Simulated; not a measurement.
# SrInH3: a trial structure relaxed, part 3 of 3

Where does this trial cell of SrInH3 go when cell and atoms are let free?

DFT PBE, scalar-relativistic, plane waves, PAW.

**4. Relaxing again on a mesh for the new cell**

File input.yaml:

```yaml
crystal:
  lattice:
    - [4.2899207639, 0.0, 0.0]
    - [0.0, 4.2899207639, 0.0]
    - [0.0, 0.0, 4.2306435464]
  atoms:
    - { symbol: Sr, position: [0.5, 0.5, 0.5] }
    - { symbol: In, position: [0.0, 0.0, 0.0] }
    - { symbol: H, position: [0.0, 0.0, 0.5] }
    - { symbol: H, position: [0.0, 0.5, 0.0] }
    - { symbol: H, position: [0.5, 0.0, 0.0] }
basis:
  ecutwfc: 420
kpoints:
  mp_grid: { grid: [10, 10, 10] }
hamiltonian:
  xc: pbe
scf:
  occupations: { method: gaussian, width: 0.1 }
output:
  forces: true
  stress: true
  eigenvalues: true
relax:
  adjacent_minimum: "off"
  f_tol: 0.01
  max_steps: 80
  cell: { stress_tol: 0.05 }
```

Started as:

```console
> dft run input.yaml --threads 1 --pin off --max-ram 2560MiB --backend cpu --events-out ev --progress --plain --runs-dir out
```

What it wrote (excerpt; [...] marks lines left out):

```text
Warning: RAYON_NUM_THREADS=1 ignored (pool sized by the plan → 1); use --threads N
[...]
Pseudopotentials: kind: paw
Pseudopotential: Sr, paw, valence charge 10, recommended cutoff 420 eV (normal), Sr.paw
Pseudopotential: In, paw, valence charge 13, recommended cutoff 420 eV (normal), In.paw
Pseudopotential: H, paw, valence charge 1, recommended cutoff 420 eV (normal), H.paw
Functional definition: PBE
[...]
Crystal: 5 atoms, lattice volume = 77.858 Å³
[...]
  cell:  # Å, volume = 77.9402 Å³
    - [4.272574288553792, -4.837208114873217e-35, 0.0]
    - [-4.837208114873217e-35, 4.272574288553792, 0.0]
    - [0.0, 0.0, 4.269551903453512]
  atoms:
    - { symbol: Sr, position: [0.5, 0.5, 0.5] }
    - { symbol: In, position: [3.014582171035161e-35, -1.087283854590925e-36, 0.0] }
    - { symbol: H, position: [1.6116352618855806e-35, 1.7186099637082363e-36, 0.5] }
    - { symbol: H, position: [-3.377594683777615e-35, 0.5, 0.0] }
    - { symbol: H, position: [0.5, 1.7186099637082356e-36, 0.0] }
```

Run time: 37 s. Hardware: 1 thread of Arm Neoverse V2, shared host; peak memory 0.45 GiB.

Relaxation path:

| step | E - E(step 1) (eV/cell) | largest force component (eV/Å) | pressure (GPa) | volume (Å³) |
| --- | --- | --- | --- | --- |
| 1 | 0.0000 | 0.0000 | 0.04 | 77.86 |
| 2 | -0.0010 | 0.0000 | 0.00 | 77.98 |
| 3 | -0.0012 | 0.0000 | 0.01 | 77.94 |
| 4 | -0.0012 | 0.0000 | 0.02 | 77.94 |

Step 1 is the start. Step 4 repeats the geometry before it on a plane-wave basis chosen anew for that cell, so its energy need not be comparable with the rows above.

|  | before | after | change |
| --- | --- | --- | --- |
| a (Å) | 4.290 | 4.273 | -0.4 % |
| b (Å) | 4.290 | 4.273 | -0.4 % |
| c (Å) | 4.231 | 4.270 | +0.9 % |
| volume (Å³/atom) | 15.57 | 15.59 | +0.1 % |
| shortest distance (Å) | 2.115 | 2.135 | +0.9 % |
| space group (0.01 Å) | P4/mmm | Pm-3m | changed |

The run keeps the 16 symmetry operations of the start, so it could not have lowered the symmetry.

**5. Results**

This closing draws on all 3 parts. Changes of volume or cell count from the first structure of part 1.

```
                                                              quantity                                                                      value
                                symmetry at the end (tolerance 0.05 Å)                                                space group Pm-3m (No. 221)
                                                     conventional cell  a = 4.272 Å, b = 4.272 Å, c = 4.272 Å, α = 90.00°, β = 90.00°, γ = 90.00°
                                                                volume                                                              15.59 Å³/atom
energy over the elements (uncorrected; H, N, O, F and Cl as molecules)                                                              +0.08 eV/atom
                                                       gap on the mesh                                                               none (metal)
```

**Reading.** The symmetry goes from space group P4/mmm (No. 123) to space group Pm-3m (No. 221) (read at 0.05 Å; 0.001 Å gives P4/mmm (No. 123)), and the volume per atom grows by 5.6 % from the first guess. The formation energy is positive, so the separate elements lie lower. No finished test with a distortion of lower symmetry is shown, so the end may be a saddle point.
